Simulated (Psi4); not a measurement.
**Be2H4 ((HBe-mu-H)2) at AQCC/def2-SVP (DKH3, Cholesky decomposition)**

Aim: the energy change on altering one bond length of Be2H4 ((HBe-mu-H)2) at AQCC/def2-SVP (DKH3, Cholesky decomposition), from 2 runs. 

The results are computed with Psi4 1.11.

3 further runs of the same task are left out: 1 that didn't finish, 2 set aside as unsound or not needed.

## Step 1: The molecule

Be2H4 has 6 atoms, charge 0, and is taken as a singlet. The shape comes from GFN2-xTB, which is rough for such elements, and wasn't checked as a minimum.

Bond lengths: Be1–H2 1.292 Å, Be1–H3 1.475 Å, H3–Be4 1.481 Å, Be4–H5 1.293 Å, Be1–H6 1.483 Å, Be4–H6 1.475 Å. Angles: Be1–H3–Be4 87.5°, Be1–H6–Be4 87.4°, H2–Be1–H3 134.0°, H2–Be1–H6 133.5°, H3–Be1–H6 92.5°, H3–Be4–H5 133.5°, H3–Be4–H6 92.6°, H5–Be4–H6 133.9°.

## Step 2: A single-point energy at AQCC/def2-SVP (DKH3, Cholesky decomposition)

job.py

```python
import psi4

psi4.set_memory('1600 MB')
psi4.set_num_threads(1)
psi4.set_output_file('be2h4.out', False)

geom = psi4.geometry("""
Be    -0.88301233     1.71080686     0.15892597
H     -1.98120777     3.88021245     0.37953259
H     -1.78822893    -0.92488866     0.14724746
Be     0.88072576    -1.71001317    -0.16406602
H      1.98423133    -3.88083606    -0.35740390
H      1.78749194     0.92471858    -0.16423610
units bohr
""")

options = {'basis': 'def2-SVP', 'scf_type': 'cd', 'relativistic': 'dkh', 'dkh_order': 3}
psi4.set_options(options)

result = psi4.energy("aqcc")
print(f'total energy {result:.8f} hartree = {result * 27.211386:.5f} eV')
```

Run with:

```console
$ python job.py
```

be2h4.out:

```text
Psi4 1.11 release

Relativistic analytic gradients are not implemented yet, re-routing to finite differences.

   => Loading Basis Set <=

    Name: DEF2-SVP
    Role: ORBITAL
    Keyword: BASIS

         ---------------------------------------------------------
                                   SCF
                              RHF Reference
                        1 Threads,   1525 MiB Core
         ---------------------------------------------------------

  ==> Geometry <==

    Molecular point group: c1
    Full point group: C1

    Geometry (in Bohr), charge = 0, multiplicity = 1:

       Center              X                  Y                   Z               Mass
    ------------   -----------------  -----------------  -----------------  -----------------
         BE          -0.882182496762     1.710518817061     0.160791377285     9.012183065000
         H           -1.980377936762     3.879924407061     0.381397997285     1.007825032230
         H           -1.787399096762    -0.925176702939     0.149112867285     1.007825032230
         BE           0.881555593238    -1.710301212939    -0.162200612715     9.012183065000
         H            1.985061163238    -3.881124102939    -0.355538492715     1.007825032230
         H            1.788321773238     0.924430537061    -0.162370692715     1.007825032230

  Running in c1 symmetry.

  Rotational constants: A =      7.32680  B =      0.56917  C =      0.52814 [cm^-1]
  Rotational constants: A = 219651.94853  B =  17063.16716  C =  15833.32918 [MHz]
  Nuclear repulsion =   15.606801794304845

  Charge       = 0
  Multiplicity = 1
  Electrons    = 12
  Nalpha       = 6
  Nbeta        = 6

  ==> Algorithm <==

  SCF Algorithm Type is CD.
  DIIS enabled.
  MOM disabled.
  Fractional occupation disabled.
  Guess Type is SAD.
  Energy threshold   = 1.00e-08
  Density threshold  = 1.00e-08
  Integral threshold = 1.00e-12

  ==> Primary Basis <==

  Basis Set: DEF2-SVP
    Blend: DEF2-SVP
    Number of shells: 22
    Number of basis functions: 38
    Number of Cartesian functions: 38
    Spherical Harmonics?: true
    Max angular momentum: 1

   => Loading Basis Set <=

    Name: (DEF2-SVP AUX)
    Role: DECON
    Keyword: BASIS_RELATIVISTIC

  ==> Integral Setup <==

  ==> CDJK: Cholesky-decomposed J/K Matrices <==

    J tasked:                     Yes
    K tasked:                     Yes
    wK tasked:                     No
    Integrals threads:              1
    Memory [MiB]:                1144
    Algorithm:                   Core
    Integral Cache:              NONE
    Schwarz Cutoff:             1E-12
    Cholesky tolerance:      1.00E-04
    No. Cholesky vectors:         151

    Computing 3-order Douglas-Kroll-Hess integrals.
    Adding Douglas-Kroll-Hess corrections to the potential integrals.
  Minimum eigenvalue in the overlap matrix is 8.7834963118E-04.
  Reciprocal condition number of the overlap matrix is 1.6000137647E-04.
    Using symmetric orthogonalization.

  ==> Pre-Iterations <==

  SCF Guess: Superposition of Atomic Densities via on-the-fly atomic UHF (no occupation information).

   -------------------------
    Irrep   Nso     Nmo
   -------------------------
     A         38      38
   -------------------------
    Total      38      38
   -------------------------

  ==> Iterations <==

                        Total Energy        Delta E     RMS |[F,P]|

   @RHF iter SAD:   -30.71393070541289   -3.07139e+01   0.00000e+00
   @RHF iter   1:   -31.53789598072852   -8.23965e-01   1.80218e-03 ADIIS/DIIS
   @RHF iter   2:   -31.54303306007319   -5.13708e-03   3.48629e-04 ADIIS/DIIS
   @RHF iter   3:   -31.54328129023903   -2.48230e-04   4.54371e-05 DIIS
   @RHF iter   4:   -31.54328634602891   -5.05579e-06   5.01357e-06 DIIS
   @RHF iter   5:   -31.54328640111380   -5.50849e-08   4.78249e-07 DIIS
   @RHF iter   6:   -31.54328640170976   -5.95961e-10   7.57005e-08 DIIS
   @RHF iter   7:   -31.54328640173070   -2.09468e-11   1.71888e-08 DIIS
   @RHF iter   8:   -31.54328640173197   -1.26121e-12   3.09007e-09 DIIS
  Energy and wave function converged.

  ==> Post-Iterations <==

    Orbital Energies [Eh]
    ---------------------

    Doubly Occupied:

       1A     -4.698355     2A     -4.697656     3A     -0.645945
       4A     -0.469695     5A     -0.464847     6A     -0.450277

    Virtual:

       7A      0.020017     8A      0.111966     9A      0.112683
      10A      0.124099    11A      0.136890    12A      0.149518
      13A      0.201960    14A      0.248473    15A      0.282589
      16A      0.321393    17A      0.333592    18A      0.374299
      19A      0.399441    20A      0.458772    21A      0.461129
      22A      0.669523    23A      0.833593    24A      0.858035
      25A      1.020297    26A      1.207275    27A      1.602284
      28A      1.638483    29A      1.668912    30A      1.717542
      31A      1.779336    32A      1.846857    33A      1.987418
      34A      2.016674    35A      2.049894    36A      2.106768
      37A      2.301393    38A      2.328262

    Final Occupation by Irrep:
              A
    DOCC [     6 ]
    NA   [     6 ]
    NB   [     6 ]

  @RHF Final Energy:   -31.54328640173197

   => Energetics <=

    Nuclear Repulsion Energy =             15.6068017943048449
    One-Electron Energy =                 -71.4466284538584091
    Two-Electron Energy =                  24.2965402578216008
    Total Energy =                        -31.5432864017319652

Computation Completed

Properties will be evaluated at   0.000000,   0.000000,   0.000000 [a0]

Properties computed using the SCF density matrix

 Multipole Moments:

 ------------------------------------------------------------------------------------
     Multipole            Electronic (a.u.)      Nuclear  (a.u.)        Total (a.u.)
 ------------------------------------------------------------------------------------

 L = 1.  Multiply by 2.5417464519 to convert [e a0] to [Debye]
 Dipole X            :         -0.0063226            0.0030983           -0.0032243
 Dipole Y            :          0.0027547           -0.0010754            0.0016793
 Dipole Z            :         -0.0158138            0.0069647           -0.0088491
 Magnitude           :                                                    0.0095667

 ------------------------------------------------------------------------------------

	total time  =          1 seconds =       0.02 minutes
   => Loading Basis Set <=

    Name: (DEF2-SVP AUX)
    Role: DECON
    Keyword: BASIS_RELATIVISTIC

 MINTS: Wrapper to libmints.

   Calculation information:
      Number of threads:                 1
      Number of atoms:                   6
      Number of AO shells:              22
      Number of SO shells:              22
      Number of primitives:             42
      Number of atomic orbitals:        38
      Number of basis functions:        38

      Number of irreps:                  1
      Integral cutoff                 1.00e-12
      Number of functions per irrep: [  38 ]

 OEINTS: Overlap, kinetic, potential, dipole, and quadrupole integrals
         stored in file 35.

      Computing two-electron integrals...done
      Computed 264535 non-zero two-electron integrals.
        Stored in file 33.

        ==> Transform all two-electron integrals <==

	Presorting SO-basis two-electron integrals.
	Sorting File: SO Ints (nn|nn) nbuckets = 1
	Constructing frozen core operators
	Starting first half-transformation.
	Sorting half-transformed integrals.
	First half integral transformation complete.
	Starting second half-transformation.
	Two-electron integral transformation complete.

	total time  =          0 seconds =       0.00 minutes

        **********************************************************
        *                                                        *
        *                   CCSD Integral Sort                   *
        *                                                        *
        **********************************************************

        CC integral sort will use                     12.76 mb

        Number of (ab|cd) temporary files:                2
        Number of (ab|ci) temporary files:                3
        Starting temporary file number:                 270

        Initial sort........done.

        Sort (IJ|KL)........done.
        Sort (IJ|KA) 1/2....done.
        Sort (IJ|KA) 2/2....done.
        Sort (IA|JB)........done.
        Sort (IJ|AB)........done.
        Sort (IA|BC) 1/3....done.
        Sort (IA|BC) 2/3....done.
        Sort (IA|BC) 3/3....done.
        Sort (AB|CD) 1/2....done.
        Sort (AB|CD) 2/2....done.

	total time  =          0 seconds =       0.00 minutes

        *******************************************************
        *                                                     *
        *                        AQCC                         *
        *         Averaged Quadratic Coupled Cluster          *
        *                                                     *
        *                                                     *
        *******************************************************

  ==> Input parameters <==

        Freeze core orbitals?                  no
        Use frozen natural orbitals?           no
        r_convergence:                  1.000e-07
        e_convergence:                  1.000e-06
        Number of DIIS vectors:                 8
        Number of frozen core orbitals:         0
        Number of active occupied orbitals:     6
        Number of active virtual orbitals:     32
        Number of frozen virtual orbitals:      0

  ==> Memory <==

        available memory =                           1525.88 mb
        minimum memory requirements for QCISD =         0.87 mb
        (T) algorithm:                                  0.62 mb (low-memory)
        memory requirements for QCISD(T) =              0.62 mb

  ==> Define tiling <==

        v(ab,cd) diagrams will be evaluated in   1 blocks.
        v(ab,ci) diagrams will be evaluated in   1 blocks over ov2.
        v(ab,ci) diagrams will be evaluated in   1 blocks over ov.

  Allocate cpu memory (     2.99 mb).....done.
  Initialize cpu memory..................done.

  Begin AQCC iterations

   Iter  DIIS          Energy       d(Energy)          |d(T)|     time
      0   0 1   -0.0990966018   -0.0990966018    0.1946911401        0
      1   1 1   -0.1200010533   -0.0209044515    0.0476979616        0
      2   2 1   -0.1269159203   -0.0069148670    0.0155773455        0
      3   3 1   -0.1277199482   -0.0008040279    0.0024564602        0
      4   4 1   -0.1277405163   -0.0000205680    0.0006830032        0
      5   5 1   -0.1277419021   -0.0000013858    0.0002021468        0
      6   6 1   -0.1277420184   -0.0000001163    0.0000505000        0
      7   7 1   -0.1277420253   -0.0000000070    0.0000150183        1
      8   8 1   -0.1277420260   -0.0000000007    0.0000040131        0
      9   8 2   -0.1277420261   -0.0000000000    0.0000010667        0
     10   8 3   -0.1277420261   -0.0000000000    0.0000003072        0
     11   8 4   -0.1277420261   -0.0000000000    0.0000000949        0

  AQCC iterations converged!

  AQCC variational energy:      -0.127742026059
  AQCC transition energy:       -0.127742025989

        OS SCS-MP2 correlation energy:          -0.111838117959
        SS SCS-MP2 correlation energy:          -0.001966056718
        SCS-MP2 correlation energy:             -0.113804174678
      * SCS-MP2 total energy:                  -31.657090576410

        OS MP2 correlation energy:              -0.093198431633
        SS MP2 correlation energy:              -0.005898170155
        MP2 correlation energy:                 -0.099096601788
      * MP2 total energy:                      -31.642383003520

        OS AQCC correlation energy:             -0.120766478317
        SS AQCC correlation energy:             -0.006975547672
        AQCC correlation energy:                -0.127742026059
      * AQCC total energy:                     -31.671028427791

  Total time for AQCC iterations:       0.09 s (user)
                                        0.09 s (system)
                                           1 s (total)

  Time per iteration:                   0.01 s (user)
                                        0.01 s (system)
                                        0.09 s (total)

	total time  =          1 seconds =       0.02 minutes
```

Standard output:

```text
total energy -31.67102843 hartree = -861.81258 eV
```

Wall time 3.9 s (1 thread of Intel Xeon 6975P-C (Granite Rapids), shared host); peak memory 0.2 GiB.

(Continued in part 2 of 2.)
